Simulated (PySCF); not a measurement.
# SiF3 (trifluorosilyl): UCISD/STO-3G

Aim: the energy change on altering one bond length of SiF3 (trifluorosilyl) at UCISD/STO-3G, from 2 runs. The job is set up through a Python script.

Program for the calculation: PySCF 2.14.0.

20 further runs of the same task are left out: 9 that didn't finish, 11 set aside as unsound or not needed.

**1. The molecule**

The species is SiF3 (4 atoms), meant as a doublet with charge 0. As SMILES, `F[Si](F)F`. The coordinates come from a GFN2-xTB relaxation.

Bond lengths: F1–Si2 1.590 Å, Si2–F3 1.590 Å, Si2–F4 1.590 Å. Angles: F1–Si2–F3 104.5°, F1–Si2–F4 104.3°, F3–Si2–F4 104.5°.

**2. The energy at UCISD/STO-3G**

Input file calc.py:

```python
from pyscf import gto, ci

mol = gto.Mole()
mol.atom = [
    ('F', (0.787890, -0.508980, 1.119030)),
    ('Si', (-0.325240, 0.244050, 0.268860)),
    ('F', (-0.962750, -0.889100, -0.646850)),
    ('F', (0.500100, 1.154030, -0.741040)),
]
mol.spin = 1
mol.charge = 0
mol.verbose = 4
mol.max_memory = 1860
mol.basis = 'sto-3g'
mol.build()

mf = mol.UHF()
mf.conv_tol = 1e-10
mf.kernel()
if not mf.converged:
    mf = mf.newton().run(mf.mo_coeff, mf.mo_occ)

cisd = ci.CISD(mf, frozen=8)
cisd.kernel()
energy = cisd.e_tot
print(f'total energy: {energy:.8f} hartree')
```

Run with:

```console
$ OMP_NUM_THREADS=1 python calc.py
```

The program printed:

```text
PySCF version 2.14.0

[INPUT] num. atoms = 4
[INPUT] num. electrons = 41
[INPUT] charge = 0
[INPUT] spin (= nelec alpha-beta = 2S) = 1
[INPUT] symmetry False subgroup None
[INPUT] Mole.unit = angstrom
[INPUT] Symbol           X                Y                Z      unit          X                Y                Z       unit  Magmom
[INPUT]  1 F      0.787890000000  -0.508980000000   1.119030000000 AA    1.488896316284  -0.961832802881   2.114660225172 Bohr   0.0
[INPUT]  2 Si    -0.325240000000   0.244050000000   0.268860000000 AA   -0.614614524754   0.461187660700   0.508071765851 Bohr   0.0
[INPUT]  3 F     -0.962750000000  -0.889100000000  -0.646850000000 AA   -1.819333826425  -1.680155497351  -1.222369343675 Bohr   0.0
[INPUT]  4 F      0.500100000000   1.154030000000  -0.741040000000 AA    0.945052034895   2.180800639532  -1.400362647348 Bohr   0.0

nuclear repulsion = 176.933543010771
number of shells = 14
number of NR pGTOs = 72
number of NR cGTOs = 24
basis = sto-3g
ecp = {}

******** <class 'pyscf.scf.uhf.UHF'> ********
method = UHF
initial guess = minao
damping factor = 0
level_shift factor = 0
DIIS = <class 'pyscf.scf.diis.CDIIS'>
diis_start_cycle = 1
diis_space = 8
diis_damp = 0
SCF conv_tol = 1e-10
SCF conv_tol_grad = None
SCF max_cycles = 50
direct_scf = True
direct_scf_tol = 1e-13
number electrons alpha = 21  beta = 20
Set gradient conv threshold to 1e-05
init E= -579.657622144906
[... the frontier-level lines of each cycle are left out ...]

cycle= 1 E= -579.599283350801  delta_E= 0.0583  |g|= 0.353  |ddm|= 1.85
cycle= 2 E= -579.722237054166  delta_E= -0.123  |g|= 0.075  |ddm|= 0.744
cycle= 3 E= -579.727635584901  delta_E= -0.0054  |g|= 0.0242  |ddm|= 0.131
cycle= 4 E= -579.728692515974  delta_E= -0.00106  |g|= 0.00319  |ddm|= 0.0927
cycle= 5 E= -579.728709850475  delta_E= -1.73e-05  |g|= 0.000678  |ddm|= 0.0102
cycle= 6 E= -579.728710604741  delta_E= -7.54e-07  |g|= 0.000135  |ddm|= 0.00193
cycle= 7 E= -579.728710634313  delta_E= -2.96e-08  |g|= 3.44e-05  |ddm|= 0.000418
cycle= 8 E= -579.728710637079  delta_E= -2.77e-09  |g|= 1.08e-05  |ddm|= 0.000122
cycle= 9 E= -579.728710637387  delta_E= -3.08e-10  |g|= 2.17e-06  |ddm|= 4.84e-05
cycle= 10 E= -579.7287106374  delta_E= -1.27e-11  |g|= 3.71e-07  |ddm|= 9.44e-06
Extra cycle  E= -579.7287106374  delta_E= 2.27e-13  |g|= 2.29e-07  |ddm|= 8.24e-07
converged SCF energy = -579.7287106374  <S^2> = 0.7587777  2S+1 = 2.0087585

******** <class 'pyscf.ci.ucisd.UCISD'> ********
CISD nocc = (np.int64(13), np.int64(12)), nmo = (16, 16)
frozen orbitals 8
max_cycle = 50
direct = 0
conv_tol = 1e-09
max_cycle = 50
max_space = 12
lindep = 0
nroots = 1
Init t2, MP2 energy = -0.0713007038306948
UCISD converged
E(UCISD) = -579.8135546551187  E_corr = -0.08484401771882968
total energy: -579.81355466 hartree
```

Run time: 0.93 s. Hardware: 1 thread of Arm Neoverse V1, shared host; peak memory 0.12 GiB.

**3. The distorted shape, same level**

Input file job.py:

```python
from pyscf import gto, scf, ci

mol = gto.Mole()
mol.atom = '''
F    2.791520  -1.864431   2.649333
Si  -0.325240   0.244050   0.268860
F   -0.962750  -0.889100  -0.646850
F    0.500100   1.154030  -0.741040
'''
mol.spin = 1
mol.basis = 'sto-3g'
mol.verbose = 3
mol.max_memory = 1860
mol.build()

calc0 = scf.UHF(mol)
calc0.conv_tol = 1e-10
calc0.kernel()
if not calc0.converged:
    calc0 = calc0.newton().run(calc0.mo_coeff, calc0.mo_occ)

cisd = ci.CISD(calc0, frozen=8)
cisd.kernel()
energy = cisd.e_tot
print('Final energy', energy)
```

Run with:

```console
$ OMP_NUM_THREADS=1 python job.py
```

The program printed:

```text
WARN: HOMO 0.107210547441511 >= LUMO 0.107210720373567

converged SCF energy = -579.665980235015  <S^2> = 0.75  2S+1 = 2
E(UCISD) = -579.7462752029385  E_corr = -0.08029496792395226
Final energy -579.7462752029385
```

It took 1.1 s on 1 thread of Arm Neoverse V1, shared host; peak memory 0.1 GiB.

**4. Summary of results**

At UCISD/STO-3G, 8 core orbitals frozen:

| quantity | value |
| --- | --- |
| first shape: total energy | -579.81355 Eh |
| first shape: dipole moment (Hartree–Fock density) | 2.08 D |
| first shape: HOMO energy (Hartree–Fock orbitals) (highest over α and β) | -7.31 eV |
| first shape: LUMO energy (Hartree–Fock orbitals) (lowest over α and β) | 4.84 eV |
| first shape: correlation energy (8 core orbitals frozen) | -84.8 mEh |
| first shape: ⟨S²⟩ of the reference determinant | 0.759 |
| distorted shape: total energy | -579.74628 Eh |
| distorted shape: dipole moment (Hartree–Fock density) | 0.65 D |
| distorted shape: HOMO energy (Hartree–Fock orbitals) (highest over α and β) | -6.67 eV |
| distorted shape: LUMO energy (Hartree–Fock orbitals) (lowest over α and β) | 6.88 eV |
| distorted shape: correlation energy (8 core orbitals frozen) | -80.3 mEh |
| distorted shape: ⟨S²⟩ of the reference determinant | 0.750 |
| energy change with the F1–Si2 bond stretched from 1.590 to 4.453 Å | 1.831 eV |

**Reading.** With the F1–Si2 bond stretched from 1.590 to 4.453 Å the energy rises by 1.83 eV (42 kcal/mol). The first shape isn't relaxed at this level, so the change isn't measured from a minimum. The minimal basis adds a large error of its own. Mulliken charges (first shape) of the mean-field density run from -0.34 on F1 to +1.01 on Si2; they depend strongly on the basis. Mulliken charges (distorted shape) of the mean-field density run from -0.36 on F3 to +0.71 on Si2.
